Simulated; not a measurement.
# SnPtSe3: one candidate of a structure search, part 2 of 3

Where does this trial cell of SnPtSe3 go when cell and atoms are let free?

DFT PBE, scalar-relativistic, plane waves, PAW. The steps go on from the part before.

### 4 A loose first relaxation

Contents of input.yaml:

```yaml
crystal:
  lattice:
    - [5.64680386, 0.0, 0.0]
    - [0.0, 5.64680386, 0.0]
    - [0.0, 0.0, 4.61557584]
  atoms:
    - { symbol: Sn, position: [0.5, 0.5, 0.0] }
    - { symbol: Pt, position: [0.0, 0.0, 0.5] }
    - { symbol: Se, position: [0.5, 0.5, 0.5] }
    - { symbol: Se, position: [0.0, 0.5, 0.0] }
    - { symbol: Se, position: [0.5, 0.0, 0.0] }
basis:
  ecutwfc: 420
kpoints:
  mp_grid: { grid: [4, 4, 4] }
hamiltonian:
  xc: pbe
scf:
  occupations: { method: gaussian, width: 0.1 }
  lower_state_search: "off"
output:
  forces: true
  stress: true
  eigenvalues: true
relax:
  adjacent_minimum: "off"
  f_tol: 0.04
  max_steps: 70
  cell: { stress_tol: 0.4 }
```

The run is started by

```bash
dft run input.yaml --threads 1 --pin off --max-ram 2560MiB --backend cpu --events-out ev --progress --plain --runs-dir out
```

The program printed:

```text
Warning: RAYON_NUM_THREADS=1 ignored (pool sized by the plan → 1); use --threads N
Engine: dft, x86_64-unknown-linux-gnu
Pseudopotentials: kind: paw
Pseudopotential: Sn, paw, valence charge 14, recommended cutoff 420 eV (normal), Sn.paw
Pseudopotential: Pt, paw, valence charge 18, recommended cutoff 420 eV (normal), Pt.paw
Pseudopotential: Se, paw, valence charge 16, recommended cutoff 420 eV (normal), Se.paw
Functional definition: PBE
  parameter kappa = 0.804
  parameter beta = 0.06672455060314922
  exchange = pbe_x(kappa = kappa, mu = beta*pi^2/3)
  correlation = pbe_c(beta = beta)
Crystal: 5 atoms, lattice volume = 147.174 Å³
Basis set: ecut = 420 eV, 2899 PW (Γ), exchange–correlation on 80×80×64 points (8 copies of the dense FFT grid, shifted against one another)
Bands: 48, of which v1, the nominal top of the filled ones, is band 40 counted from 1 (39 counted from 0)
Symmetry: 16 space group operations
Space group: P4/mmm (ITA 123), of the structure as read, at distance tolerance 5.3e-5 Å
k-points: 18 of 64
Non-local potential: Sn, projectors of the file, l = 0: 2, l = 1: 2, l = 2: 2, l = 3: 2
Non-local potential: Pt, projectors of the file, l = 0: 3, l = 1: 2, l = 2: 2, l = 3: 1
Non-local potential: Se, projectors of the file, l = 0: 2, l = 1: 2, l = 2: 3, l = 3: 1
PAW form: soft (Blöchl's): semilocal exchange-correlation on the pseudo side does not see the compensation charge
PAW one-centre angular grid: Sn, 590 points (default); XC on 64 Gauss nodes
PAW one-centre angular grid: Pt, 590 points (default); XC on 64 Gauss nodes
PAW one-centre angular grid: Se, 590 points (default); XC on 64 Gauss nodes
Initial density: superposition of atomic densities (neutral atoms: chi_scale 0, normalization atom), corrected by the library's trained network
Initial wavefunctions: pseudopotential atomic-orbital guess
Functional: x = pbe(κ = 0.804, μ = 0.2195149727645171), c = pbe(β = 0.06672455060314922)
SCF iter   1: F=—  HF=-34948.219993 eV  |F-HF|=—  |Δ(HF+E_count)|=         —  Δρ=5.25e-3  dr2=4.90e-2  ethr=1.77e-3  ⟨swp⟩=6.9  Hψ=3382  notcnv=0  defer=1
preconditioner: auto → LDOS  [metal: Δε(μ)=0.081 eV  Ē_g=7.698 eV  σ=0.100 eV  W_gap=0.42  n_scr=30 (ndim 8)  ℏωp=17.3 eV  f_vac=0.031  D(μ)=7.61/eV (n_scr^D=72)  β→1.0]
SCF iter   2: F=—  HF=-34948.213803 eV  |F-HF|=—  |Δ(HF+E_count)|=   6.19e-3  Δρ=1.97e-3  dr2=4.18e-3  ethr=6.12e-5  ⟨swp⟩=1.9  Hψ=1130  notcnv=0  defer=8
SCF iter   3: F=—  HF=-34948.213429 eV  |F-HF|=—  |Δ(HF+E_count)|=   3.74e-4  Δρ=1.12e-3  dr2=1.65e-3  ethr=5.22e-6  ⟨swp⟩=2.1  Hψ=1528  notcnv=0  defer=8
SCF iter   4: F=—  HF=-34948.213115 eV  |F-HF|=—  |Δ(HF+E_count)|=   3.14e-4  Δρ=3.16e-4  dr2=1.58e-4  ethr=2.06e-6  ⟨swp⟩=2.0  Hψ=1367  notcnv=0  defer=8
SCF iter   5: F=—  HF=-34948.213091 eV  |F-HF|=—  |Δ(HF+E_count)|=   2.35e-5  Δρ=8.38e-5  dr2=1.46e-5  ethr=1.97e-7  ⟨swp⟩=1.6  Hψ=868  notcnv=0  defer=8
SCF iter   6: F=—  HF=-34948.213018 eV  |F-HF|=—  |Δ(HF+E_count)|=   7.36e-5  Δρ=2.59e-5  dr2=2.47e-6  ethr=1.82e-8  ⟨swp⟩=1.9  Hψ=985  notcnv=0  defer=8
SCF iter   7: F=—  HF=-34948.213018 eV  |F-HF|=—  |Δ(HF+E_count)|=   9.42e-8  Δρ=7.30e-6  dr2=1.87e-7  ethr=3.09e-9  ⟨swp⟩=1.3  Hψ=838  notcnv=0  defer=8
SCF iter   8: F=-34948.213018 eV  HF=-34948.213018 eV  |F-HF|=3.09e-8  |Δ(HF+E_count)|=   1.01e-8  Δρ=2.98e-6  dr2=3.17e-8  ethr=1.25e-10  ⟨swp⟩=10.1  Hψ=3596  notcnv=0
SCF 1 converged in 8 iterations: F = -34948.213018 eV  dr2 = 3.17e-8
relax step   1: F+E_penalty+E_count = -34948.21301753 eV  Δ(F+E_penalty+E_count) = +0.000e0 eV  max|allowed force component| = 6.918e-29 eV/Å  Δτ_max = 0.0000 Å  P = +1.574 GPa  Ω = 147.174 Å³  (8 SCF iters, dr2 threshold 1.00e-7 eV, accepted)
Crystal: 5 atoms, lattice volume = 147.216 Å³
Basis set: ecut = 420 eV, 2853 PW (Γ), exchange–correlation on 80×80×64 points (8 copies of the dense FFT grid, shifted against one another)
Initial density: handed on by an earlier stage of this run
Initial wavefunctions: those handed on with the density
iter 1 solved again at ethr=1.85e-4 eV; its pass at ethr=3.10e-3 eV (dr2=1.48e-1 eV) is discarded
SCF iter   1: F=—  HF=-34948.943661 eV  |F-HF|=—  |Δ(HF+E_count)|=         —  Δρ=7.95e-3  dr2=1.49e-1  ethr=1.85e-4  ⟨swp⟩=2.3  Hψ=4687  notcnv=0
preconditioner: auto → LDOS  [metal: Δε(μ)=0.035 eV  Ē_g=7.651 eV  σ=0.100 eV  W_gap=0.19  n_scr=30 (ndim 8)  ℏωp=17.3 eV  f_vac=0.031  D(μ)=9.29/eV (n_scr^D=84)  β→1.0]
SCF iter   2: F=—  HF=-34948.925292 eV  |F-HF|=—  |Δ(HF+E_count)|=   1.84e-2  Δρ=3.15e-3  dr2=1.76e-2  ethr=1.85e-4  ⟨swp⟩=2.0  Hψ=1176  notcnv=0
SCF iter   3: F=—  HF=-34948.925078 eV  |F-HF|=—  |Δ(HF+E_count)|=   2.15e-4  Δρ=2.53e-3  dr2=1.58e-2  ethr=2.20e-5  ⟨swp⟩=2.0  Hψ=1371  notcnv=0
SCF iter   4: F=—  HF=-34948.922502 eV  |F-HF|=—  |Δ(HF+E_count)|=   2.58e-3  Δρ=7.67e-4  dr2=1.65e-3  ethr=1.97e-5  ⟨swp⟩=2.2  Hψ=1354  notcnv=0
SCF iter   5: F=—  HF=-34948.922309 eV  |F-HF|=—  |Δ(HF+E_count)|=   1.93e-4  Δρ=2.83e-4  dr2=1.23e-4  ethr=2.06e-6  ⟨swp⟩=1.6  Hψ=908  notcnv=0
SCF iter   6: F=—  HF=-34948.922242 eV  |F-HF|=—  |Δ(HF+E_count)|=   6.73e-5  Δρ=9.18e-5  dr2=2.92e-5  ethr=1.53e-7  ⟨swp⟩=2.1  Hψ=1255  notcnv=0
SCF iter   7: F=—  HF=-34948.922241 eV  |F-HF|=—  |Δ(HF+E_count)|=   5.41e-7  Δρ=3.46e-5  dr2=4.41e-6  ethr=3.65e-8  ⟨swp⟩=1.6  Hψ=925  notcnv=0
SCF iter   8: F=-34948.922241 eV  HF=-34948.922241 eV  |F-HF|=1.53e-7  |Δ(HF+E_count)|=   3.11e-7  Δρ=8.45e-6  dr2=1.50e-7  ethr=6.25e-10  ⟨swp⟩=4.3  Hψ=4109  notcnv=0
SCF 2 converged in 8 iterations: F = -34948.922241 eV  dr2 = 1.50e-7
relax step   2: F+E_penalty+E_count = -34948.92224083 eV  Δ(F+E_penalty+E_count) = -7.092e-1 eV  max|allowed force component| = 3.077e-29 eV/Å  Δτ_max = 0.0000 Å  P = -0.234 GPa  Ω = 147.216 Å³  energy of the carried Pulay correction = -2.949e-4 eV  (8 SCF iters, dr2 threshold 5.00e-7 eV, accepted)
Crystal: 5 atoms, lattice volume = 139.516 Å³
Basis set: ecut = 420 eV, 2721 PW (Γ), exchange–correlation on 80×80×64 points (8 copies of the dense FFT grid, shifted against one another)
iter 1 solved again at ethr=4.85e-4 eV; its pass at ethr=3.10e-3 eV (dr2=3.88e-1 eV) is discarded
SCF iter   1: F=—  HF=-34949.412635 eV  |F-HF|=—  |Δ(HF+E_count)|=         —  Δρ=1.33e-2  dr2=3.88e-1  ethr=4.85e-4  ⟨swp⟩=1.8  Hψ=5256  notcnv=0
preconditioner: auto → LDOS  [metal: Δε(μ)=0.017 eV  Ē_g=7.902 eV  σ=0.100 eV  W_gap=0.10  n_scr=32 (ndim 8)  ℏωp=17.8 eV  f_vac=0.028  D(μ)=9.26/eV (n_scr^D=92)  β→1.0]
SCF iter   2: F=—  HF=-34949.368582 eV  |F-HF|=—  |Δ(HF+E_count)|=   4.41e-2  Δρ=6.11e-3  dr2=3.89e-2  ethr=4.85e-4  ⟨swp⟩=2.7  Hψ=1179  notcnv=0
SCF iter   3: F=—  HF=-34949.367723 eV  |F-HF|=—  |Δ(HF+E_count)|=   8.59e-4  Δρ=5.08e-3  dr2=4.83e-2  ethr=4.86e-5  ⟨swp⟩=2.0  Hψ=1597  notcnv=0
SCF iter   4: F=—  HF=-34949.360553 eV  |F-HF|=—  |Δ(HF+E_count)|=   7.17e-3  Δρ=1.41e-3  dr2=3.34e-3  ethr=4.86e-5  ⟨swp⟩=1.2  Hψ=927  notcnv=0
SCF iter   5: F=—  HF=-34949.360123 eV  |F-HF|=—  |Δ(HF+E_count)|=   4.30e-4  Δρ=2.56e-4  dr2=1.10e-4  ethr=4.18e-6  ⟨swp⟩=2.0  Hψ=1315  notcnv=0  defer=1
SCF iter   6: F=—  HF=-34949.360216 eV  |F-HF|=—  |Δ(HF+E_count)|=   9.38e-5  Δρ=9.87e-5  dr2=2.69e-5  ethr=1.37e-7  ⟨swp⟩=2.0  Hψ=1416  notcnv=0  defer=1
SCF iter   7: F=—  HF=-34949.360218 eV  |F-HF|=—  |Δ(HF+E_count)|=   1.34e-6  Δρ=5.37e-5  dr2=9.91e-6  ethr=3.36e-8  ⟨swp⟩=2.3  Hψ=1436  notcnv=0  defer=1
SCF iter   8: F=—  HF=-34949.360217 eV  |F-HF|=—  |Δ(HF+E_count)|=   9.33e-7  Δρ=1.97e-5  dr2=1.13e-6  ethr=1.24e-8  ⟨swp⟩=2.5  Hψ=1486  notcnv=0  defer=1
SCF iter   9: F=-34949.360217 eV  HF=-34949.360217 eV  |F-HF|=1.23e-7  |Δ(HF+E_count)|=   3.66e-8  Δρ=7.72e-6  dr2=1.43e-7  ethr=6.25e-10  ⟨swp⟩=9.4  Hψ=4189  notcnv=0
SCF 3 converged in 9 iterations: F = -34949.360217 eV  dr2 = 1.43e-7
relax step   3: F+E_penalty+E_count = -34949.36021659 eV  Δ(F+E_penalty+E_count) = -4.380e-1 eV  max|allowed force component| = 3.155e-31 eV/Å  Δτ_max = 0.0000 Å  P = +0.844 GPa  Ω = 139.516 Å³  energy of the carried Pulay correction = +9.571e-4 eV  (9 SCF iters, dr2 threshold 5.00e-7 eV, accepted)
Crystal: 5 atoms, lattice volume = 139.773 Å³
Basis set: ecut = 420 eV, 2761 PW (Γ), exchange–correlation on 80×80×64 points (8 copies of the dense FFT grid, shifted against one another)
iter 1 solved again at ethr=4.71e-5 eV; its pass at ethr=3.10e-3 eV (dr2=3.77e-2 eV) is discarded
SCF iter   1: F=—  HF=-34949.397388 eV  |F-HF|=—  |Δ(HF+E_count)|=         —  Δρ=4.47e-3  dr2=3.76e-2  ethr=4.71e-5  ⟨swp⟩=1.9  Hψ=4922  notcnv=0
preconditioner: auto → LDOS  [metal: Δε(μ)=0.003 eV  Ē_g=7.903 eV  σ=0.100 eV  W_gap=0.02  n_scr=32 (ndim 8)  ℏωp=17.8 eV  f_vac=0.028  D(μ)=9.20/eV (n_scr^D=92)  β→1.0]
SCF iter   2: F=—  HF=-34949.393879 eV  |F-HF|=—  |Δ(HF+E_count)|=   3.51e-3  Δρ=2.53e-3  dr2=4.98e-3  ethr=4.70e-5  ⟨swp⟩=1.1  Hψ=865  notcnv=0
SCF iter   3: F=—  HF=-34949.393507 eV  |F-HF|=—  |Δ(HF+E_count)|=   3.72e-4  Δρ=1.79e-3  dr2=5.30e-3  ethr=6.22e-6  ⟨swp⟩=2.0  Hψ=1562  notcnv=0
SCF iter   4: F=—  HF=-34949.392737 eV  |F-HF|=—  |Δ(HF+E_count)|=   7.70e-4  Δρ=4.32e-4  dr2=3.45e-4  ethr=6.22e-6  ⟨swp⟩=1.2  Hψ=867  notcnv=0
SCF iter   5: F=—  HF=-34949.392838 eV  |F-HF|=—  |Δ(HF+E_count)|=   1.00e-4  Δρ=6.07e-5  dr2=6.73e-6  ethr=4.31e-7  ⟨swp⟩=1.9  Hψ=1086  notcnv=0
SCF iter   6: F=-34949.392838 eV  HF=-34949.392838 eV  |F-HF|=8.53e-8  |Δ(HF+E_count)|=   2.12e-7  Δρ=1.84e-5  dr2=3.46e-7  ethr=6.25e-10  ⟨swp⟩=6.7  Hψ=5217  notcnv=0
SCF 4 converged in 6 iterations: F = -34949.392838 eV  dr2 = 3.46e-7
relax step   4: F+E_penalty+E_count = -34949.39283769 eV  Δ(F+E_penalty+E_count) = -3.262e-2 eV  max|allowed force component| = 1.041e-29 eV/Å  Δτ_max = 0.0000 Å  P = +0.653 GPa  Ω = 139.773 Å³  energy of the carried Pulay correction = +7.822e-4 eV  (6 SCF iters, dr2 threshold 5.00e-7 eV, accepted)
Crystal: 5 atoms, lattice volume = 141.722 Å³
Basis set: ecut = 420 eV, 2777 PW (Γ), exchange–correlation on 80×80×64 points (8 copies of the dense FFT grid, shifted against one another)
iter 1 solved again at ethr=2.20e-6 eV; its pass at ethr=3.10e-3 eV (dr2=1.76e-3 eV) is discarded
SCF iter   1: F=—  HF=-34949.397261 eV  |F-HF|=—  |Δ(HF+E_count)|=         —  Δρ=9.81e-4  dr2=2.16e-3  ethr=2.20e-6  ⟨swp⟩=3.0  Hψ=4831  notcnv=0
preconditioner: auto → LDOS  [metal: Δε(μ)=0.008 eV  Ē_g=7.830 eV  σ=0.100 eV  W_gap=0.04  n_scr=32 (ndim 8)  ℏωp=17.6 eV  f_vac=0.028  D(μ)=9.38/eV (n_scr^D=92)  β→1.0]
SCF iter   2: F=—  HF=-34949.397037 eV  |F-HF|=—  |Δ(HF+E_count)|=   2.24e-4  Δρ=4.81e-4  dr2=2.13e-4  ethr=2.20e-6  ⟨swp⟩=2.2  Hψ=1122  notcnv=0
SCF iter   3: F=—  HF=-34949.397179 eV  |F-HF|=—  |Δ(HF+E_count)|=   1.43e-4  Δρ=4.13e-4  dr2=2.49e-4  ethr=2.66e-7  ⟨swp⟩=2.0  Hψ=1566  notcnv=0
SCF iter   4: F=—  HF=-34949.397140 eV  |F-HF|=—  |Δ(HF+E_count)|=   3.91e-5  Δρ=9.10e-5  dr2=2.05e-5  ethr=2.66e-7  ⟨swp⟩=1.8  Hψ=879  notcnv=0
SCF iter   5: F=—  HF=-34949.397138 eV  |F-HF|=—  |Δ(HF+E_count)|=   2.27e-6  Δρ=3.17e-5  dr2=1.44e-6  ethr=2.56e-8  ⟨swp⟩=2.0  Hψ=1388  notcnv=0
SCF iter   6: F=-34949.397138 eV  HF=-34949.397138 eV  |F-HF|=7.17e-9  |Δ(HF+E_count)|=   4.09e-7  Δρ=5.32e-6  dr2=2.96e-8  ethr=6.25e-10  ⟨swp⟩=7.3  Hψ=4401  notcnv=0
SCF 5 converged in 6 iterations: F = -34949.397138 eV  dr2 = 2.96e-8
relax step   5: F+E_penalty+E_count = -34949.39713768 eV  Δ(F+E_penalty+E_count) = -4.300e-3 eV  max|allowed force component| = 1.205e-28 eV/Å  Δτ_max = 0.0000 Å  P = +0.011 GPa  Ω = 141.722 Å³  energy of the carried Pulay correction = +3.348e-4 eV  (6 SCF iters, dr2 threshold 5.00e-7 eV, accepted)
Basis set: ecut = 420 eV, 2777 PW (Γ), exchange–correlation on 72×72×72 points (8 copies of the dense FFT grid, shifted against one another)
Initial wavefunctions: pseudopotential atomic-orbital guess (no wavefunctions were taken with the density)
iter 1 solved again at ethr=1.58e-7 eV; its pass at ethr=3.10e-3 eV (dr2=1.26e-4 eV) is discarded
SCF iter   1: F=—  HF=-34949.391051 eV  |F-HF|=—  |Δ(HF+E_count)|=         —  Δρ=7.83e-4  dr2=2.75e-5  ethr=1.58e-7  ⟨swp⟩=3.5  Hψ=5335  notcnv=0
preconditioner: auto → LDOS  [metal: Δε(μ)=0.012 eV  Ē_g=7.828 eV  σ=0.100 eV  W_gap=0.07  n_scr=32 (ndim 8)  ℏωp=17.6 eV  f_vac=0.032  D(μ)=9.41/eV (n_scr^D=92)  β→1.0]
SCF iter   2: F=—  HF=-34949.399086 eV  |F-HF|=—  |Δ(HF+E_count)|=   8.03e-3  Δρ=4.72e-5  dr2=3.49e-6  ethr=3.43e-8  ⟨swp⟩=2.0  Hψ=1590  notcnv=0
SCF iter   3: F=—  HF=-34949.399078 eV  |F-HF|=—  |Δ(HF+E_count)|=   7.67e-6  Δρ=1.86e-5  dr2=4.42e-7  ethr=4.36e-9  ⟨swp⟩=2.0  Hψ=1590  notcnv=0
SCF iter   4: F=—  HF=-34949.399080 eV  |F-HF|=—  |Δ(HF+E_count)|=   1.80e-6  Δρ=4.81e-6  dr2=3.78e-8  ethr=5.52e-10  ⟨swp⟩=2.0  Hψ=1494  notcnv=0
SCF iter   5: F=—  HF=-34949.399080 eV  |F-HF|=—  |Δ(HF+E_count)|=   7.64e-8  Δρ=3.38e-6  dr2=2.28e-8  ethr=4.72e-11  ⟨swp⟩=2.0  Hψ=1584  notcnv=0
SCF iter   6: F=-34949.399080 eV  HF=-34949.399080 eV  |F-HF|=1.71e-9  |Δ(HF+E_count)|=   2.17e-9  Δρ=1.03e-6  dr2=2.37e-9  ethr=4.00e-12  ⟨swp⟩=3.3  Hψ=3117  notcnv=0
SCF 6 converged in 6 iterations: F = -34949.399080 eV  dr2 = 2.37e-9
relax step   6: F+E_penalty+E_count = -34949.39908018 eV  Δ(F+E_penalty+E_count) = -1.942e-3 eV  max|allowed force component| = 5.522e-30 eV/Å  Δτ_max = 0.0000 Å  P = +0.037 GPa  Ω = 141.722 Å³  stress off target by 1.34e-1 GPa  SCF on the basis re-selected at this cell (its energy is not comparable with the rows above)  (6 SCF iters)
basis re-selected at this cell: Δ(F+E_penalty+E_count) = -1.942e-3 eV, ΔP = +0.026 GPa vs the last step (what re-selecting the basis moved, of the pressure what is left beyond the Pulay correction that the steps carried, after the strain that the cell walked since its last selection, with what the two solves' SCF thresholds leave and, on support functions, any second-order correction that the steps lacked; it is no measure of the basis error at this ecutwfc). The dense FFT grid was sized anew with the basis: this SCF ran on 36×36×36 points, the steps before it on 40×40×32, so part of this shift can come from that change (see relax.cell in the input reference). This SCF's stress stands 1.34e-1 GPa from its target on what of the cell is left free (relax.cell.stress_tol is 4.00e-1 GPa) and its largest allowed force component is 5.52e-30 eV/Å (relax.f_tol is 4.00e-2 eV/Å): within both
SCF converged after 6 iterations
Free energy (F): -34949.399080 eV
Harris-Foulkes:  -34949.399080 eV  (|F-HF|=1.71e-9)
Internal energy: -34949.352034 eV  (E = F + TS)
E sigma→0 (E₀):  -34949.375557 eV
Entropy (-TS):   -0.047046 eV (-9.409 meV/atom)
Fermi energy:    7.157513 eV
--- Per-component energies (eV) ---
  E_band       = -1685.684874
  E_kinetic    = 1174.355484
  E_local      = -11078.828971  (includes V_loc(G=0)·N_el)
  E_nonlocal   = -1612.561109
  E_hartree    = 5253.368376
  E_xc         = -948.648738
  E_vxc        = -682.111678  (∫ρ·V_xc dr)
  E_paw        = -19328.619457  (= ΣΔE_a)
  E_vpaw       = 6.725223  (= ΣTr[D̂ρ^β])
  E_aug_tail   = -0.001565  (compensation charges beyond the density's cutoff)
  E_ewald      = -8408.416053
  E_smearing   = -0.047046  (= −TS)
  E_closure    = 0.000000  (closes the sum)
  Σ components = -34949.399080   (vs F -34949.399080, Δ=0.00e0)
--- Forces (eV/Å), atoms counted from 1 ---
  atom   1  Sn     0.00000000     0.00000000     0.00000000
  atom   2  Pt     0.00000000    -0.00000000     0.00000000
  atom   3  Se     0.00000000    -0.00000000     0.00000000
  atom   4  Se     0.00000000    -0.00000000     0.00000000
  atom   5  Se    -0.00000000     0.00000000     0.00000000
  max |Σ_I F_I| component: 9.47e-30 eV/Å
--- Stress (GPa, compression-positive) ---
       -0.011090       0.000000       0.000000
        0.000000      -0.011090       0.000000
        0.000000       0.000000       0.134453
  P = ⅓ Tr σ = 0.0374 GPa (0.374 kbar)
--- Band table (eV; the first three rows and the last of 18) ---
  k-point 0: bands = ["-89.1854", "-43.4678", "-43.4667", "-43.4667", "-40.2484", "-40.2479", "-40.2467", "-40.2233", "-40.2229", "-40.2229", "-40.2219", "-40.2205", "-40.2205", "-40.1687", "-40.1683", "-40.1679", "-40.1679", "-40.1657", "-40.1652", "-14.3001", "-14.2981", "-14.1635", "-14.1635", "-14.1632", "-6.6522", "-4.4853", "-4.4829", "2.2070", "2.2145", "2.2145", "3.3440", "6.3029", "6.3044", "6.3239", "6.3239", "6.3249", "6.3952", "6.3952", "6.3958", "6.4586", "6.4617", "6.4617", "6.8999", "13.3494", "13.3539", "13.3539", "14.2286", "14.2307"]
  k-point 1: bands = ["-89.1854", "-43.4678", "-43.4667", "-43.4667", "-40.2484", "-40.2479", "-40.2466", "-40.2233", "-40.2228", "-40.2228", "-40.2219", "-40.2206", "-40.2206", "-40.1687", "-40.1683", "-40.1679", "-40.1679", "-40.1657", "-40.1652", "-14.2980", "-14.2922", "-14.1643", "-14.1643", "-14.1632", "-6.4633", "-4.8350", "-4.4772", "1.4732", "2.3202", "2.3202", "4.5295", "5.6919", "5.8790", "5.8790", "6.0079", "6.1278", "6.1278", "6.3322", "6.3765", "6.9472", "6.9628", "6.9628", "8.3849", "12.5729", "13.4030", "13.5776", "13.5776", "14.2924"]
  k-point 2: bands = ["-89.1854", "-43.4678", "-43.4667", "-43.4667", "-40.2484", "-40.2479", "-40.2464", "-40.2233", "-40.2227", "-40.2227", "-40.2219", "-40.2207", "-40.2207", "-40.1687", "-40.1683", "-40.1679", "-40.1679", "-40.1657", "-40.1652", "-14.2980", "-14.2842", "-14.1650", "-14.1650", "-14.1632", "-6.1494", "-5.3072", "-4.4691", "1.1925", "2.4384", "2.4384", "4.3904", "5.4120", "5.7003", "5.7003", "5.8164", "5.8164", "6.3395", "6.4121", "7.1650", "7.2620", "7.2620", "8.3870", "8.5793", "11.5050", "11.6952", "13.4304", "13.4304", "13.4636"]
  k-point 17: bands = ["-89.1854", "-43.4678", "-43.4667", "-43.4667", "-40.2479", "-40.2479", "-40.2464", "-40.2227", "-40.2226", "-40.2226", "-40.2225", "-40.2207", "-40.2207", "-40.1685", "-40.1685", "-40.1680", "-40.1678", "-40.1657", "-40.1652", "-14.2760", "-14.2742", "-14.1666", "-14.1666", "-14.1662", "-5.2530", "-5.2458", "-5.2458", "-2.0640", "4.2265", "4.2265", "4.2312", "6.2754", "6.2805", "6.3706", "6.3706", "6.3712", "6.4510", "6.4517", "6.8246", "7.5629", "7.5690", "7.5690", "9.6858", "9.6858", "9.7106", "12.2878", "14.7511", "14.7517"]
--- Relaxed structure (5 steps of the walk, 5 accepted, 1 SCFs on fresh bases) ---
  F+E_penalty+E_count = -34949.39908018 eV   max|allowed force component| = 5.522e-30 eV/Å   (the final SCF, on the basis selected at the relaxed cell)
  cell:  # Å, volume = 141.7224 Å³
    - [5.2164823537101, 3.501722103448783e-33, 0.0]
    - [3.295738450304737e-33, 5.2164823537101, 0.0]
    - [0.0, 0.0, 5.2081431287753945]
  atoms:
    - { symbol: Sn, position: [0.49999999999999994, 0.49999999999999994, 0.0] }
    - { symbol: Pt, position: [1.5987445000994186e-36, 3.14419751686219e-36, 0.4999999999999999] }
    - { symbol: Se, position: [0.49999999999999994, 0.49999999999999994, 0.4999999999999999] }
    - { symbol: Se, position: [7.194350250447363e-36, 0.49999999999999994, 0.0] }
    - { symbol: Se, position: [0.49999999999999994, 2.1316593334657365e-37, 0.0] }
```

Wall time 51 s (1 thread of Intel Xeon Platinum 8259CL at 2.50GHz (Skylake/Cascade Lake), shared host); peak memory 0.54 GiB.

The steps of the relaxation:

```csv
step,E - E(step 1) (eV/cell),largest force component (eV/Å),pressure (GPa),volume (Å³)
1,0.0000,0.0000,1.57,147.17
2,-0.7092,0.0000,-0.23,147.22
3,-1.1472,0.0000,0.84,139.52
4,-1.1798,0.0000,0.65,139.77
5,-1.1841,0.0000,0.01,141.72
6,-1.1861,0.0000,0.04,141.72
```

Step 1 is the start. Step 6 repeats the geometry before it on a plane-wave basis chosen anew for that cell, so its energy need not be comparable with the rows above.

|  | before | after | change |
| --- | --- | --- | --- |
| a (Å) | 5.647 | 5.216 | -7.6 % |
| b (Å) | 5.647 | 5.216 | -7.6 % |
| c (Å) | 4.616 | 5.208 | +12.8 % |
| volume (Å³/atom) | 29.43 | 28.34 | -3.7 % |
| shortest distance (Å) | 2.308 | 2.604 | +12.8 % |
| space group (0.01 Å) | P4/mmm | Pm-3m | changed |

Forces and stress were held to the start's 16 operations: a distortion of lower symmetry was not tested.

(Continued in part 3 of 3.)
